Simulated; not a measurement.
# ZnGe2N2: from a guess to a relaxed structure

Where does this trial cell of ZnGe2N2 go when cell and atoms are let free?

Computed with an electronic-structure code (DFT PBE, scalar-relativistic, plane waves, PAW, unless a step's input says otherwise).

## 1. The structure to begin with

It takes space group P6mm (No. 183, hexagonal). Conventional cell: a = 3.438 Å, b = 3.438 Å, c = 7.745 Å, α = 90.00°, β = 90.00°, γ = 120.00°. Zn (site symmetry 6mm) is surrounded by 2 Ge at 2.03 to 2.12 Å. Ge (site symmetry 6mm) has 1 Zn at 2.03 Å as nearest neighbours. Ge (site symmetry 6mm) has 6 N at 1.99 Å and 1 Zn at 2.12 Å as nearest neighbours. Around N (site symmetry 3m) lie 3 N at 1.99 Å and 3 Ge at 1.99 Å.

Coordinates:

```cif
data_structure
_symmetry_space_group_name_H-M 'P6mm'
_symmetry_Int_Tables_number 183
_cell_length_a 3.4383
_cell_length_b 3.4383
_cell_length_c 7.7450
_cell_angle_alpha 90.000
_cell_angle_beta 90.000
_cell_angle_gamma 120.000
_cell_volume 79.29
loop_
_atom_site_label
_atom_site_type_symbol
_atom_site_symmetry_multiplicity
_atom_site_Wyckoff_symbol
_atom_site_fract_x
_atom_site_fract_y
_atom_site_fract_z
_atom_site_occupancy
Zn1 Zn 1 a 0.00000 0.00000 0.71942 1
Ge1 Ge 1 a 0.00000 0.00000 0.45776 1
Ge2 Ge 1 a 0.00000 0.00000 0.99370 1
N1 N 2 b 0.33333 0.66667 0.99643 1
```

The cell is invented: random cell by space group and Wyckoff sites (P6mm, No. 183). Its size is a rough estimate.

## 2. The guess as it stands, on a coarse mesh

File input.yaml:

```yaml
crystal:
  lattice:
    - [3.43826952, 0.0, 0.0]
    - [-1.71913476, 2.97762875, 0.0]
    - [0.0, 0.0, 7.74504811]
  atoms:
    - { symbol: Zn, position: [0.0, 0.0, 0.71941667] }
    - { symbol: Ge, position: [0.0, 0.0, 0.45775816] }
    - { symbol: Ge, position: [0.0, 0.0, 0.99370335] }
    - { symbol: "N", position: [0.33333333, 0.66666667, 0.9964271] }
    - { symbol: "N", position: [0.66666667, 0.33333333, 0.9964271] }
basis:
  ecutwfc: 420
kpoints:
  mp_grid: { grid: [6, 6, 2] }
hamiltonian:
  xc: pbe
scf:
  occupations: { method: gaussian, width: 0.1 }
  lower_state_search: "off"
output:
  forces: true
  stress: true
  eigenvalues: true
```

Started as:

```console
$ dft run input.yaml --threads 1 --pin off --max-ram 2048MiB --backend cpu --events-out ev --progress --plain --runs-dir out
```

The log of the run, cut to the lines that bear on the results:

```text
[...]
SCF converged after 10 iterations
Free energy (F): -12666.625117 eV
[...]
E sigma→0 (E₀):  -12666.615368 eV
Entropy (-TS):   -0.019499 eV (-3.900 meV/atom)
Fermi energy:    8.029399 eV
[...]
--- Forces (eV/Å), atoms counted from 1 ---
  atom   1  Zn     0.00000000     0.00000000     1.28874742
  atom   2  Ge    -0.00000000    -0.00000000    -6.15263198
  atom   3  Ge     0.00000000     0.00000000     3.92684330
  atom   4  N      0.00000000     0.00000000     0.46861034
  atom   5  N      0.00000000    -0.00000000     0.46861034
[...]
--- Stress (GPa, compression-positive) ---
       19.436718       0.000000       0.000000
       -0.000000      19.436718       0.000000
        0.000000       0.000000      41.554271
  P = ⅓ Tr σ = 26.8092 GPa (268.092 kbar)
--- Band table (eV; the first three rows and the last of 14) ---
[...]
```

It took 3.5 s on 1 thread of Arm Neoverse V2, shared host; peak memory 0.38 GiB.

Read-out: pressure 26.8 GPa, largest force 6.15 eV/Å, gap on this mesh none (metal). A guess like this is first relaxed loosely on the coarse mesh.

[end of part 1 of 3]
